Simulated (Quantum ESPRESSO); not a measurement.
A run of Quantum ESPRESSO 7.5 is set up as follows.

pw.in

```
&CONTROL
  calculation = 'scf'
  prefix = 'pwscf'
  outdir = './tmp'
  pseudo_dir = './pseudo'
  tprnfor = .true.
  tstress = .true.
  disk_io = 'nowf'
/
&SYSTEM
  ibrav = 0
  nat = 2
  ntyp = 2
  ecutwfc = 68
  nbnd = 24
  input_dft = 'vdw-df3-opt1'
  occupations = 'smearing'
  smearing = 'fd'
  degauss = 0.01469973
/
&ELECTRONS
  conv_thr = 4d-10
  electron_maxstep = 120
  mixing_beta = 0.5
/
ATOMIC_SPECIES
W    183.8400 74_W_14_2.3_2.5_pbe_n_v1.0.upf
Au   196.9666 79_Au_19_2.4_2.5_pbe_n_v1.0.upf
CELL_PARAMETERS angstrom
   0.0000000000    2.7479792600    2.7479792600
   2.7479792600    0.0000000000    2.7479792600
   2.7479792600    2.7479792600    0.0000000000
ATOMIC_POSITIONS crystal
W      0.0000000000    0.0000000000    0.0000000000
Au     0.7500000000    0.7500000000    0.7500000000
K_POINTS automatic
8 8 8 0 0 0
```

Potentials or basis: SPMS 1.0 PBE.

Command:

```console
$ OMP_NUM_THREADS=1 pw.x -in pw.in > pw.out
```

(1) What does it give for the pressure?

(2) Predict the band gap on the k mesh.

Results:

(1) 29.0 GPa.

(2) none (metal or under the smearing width).

Caveat: the potentials were made for another functional, which shifts forces and pressure; the pressure on the cell as given is tens of GPa.

Run time: the vdW-DF3-opt1 single point behind this (2 atoms in its input) took 69 s of wall time on one thread of AMD EPYC 9R45 (Zen 5). The host was shared with other jobs, which can slow a run.
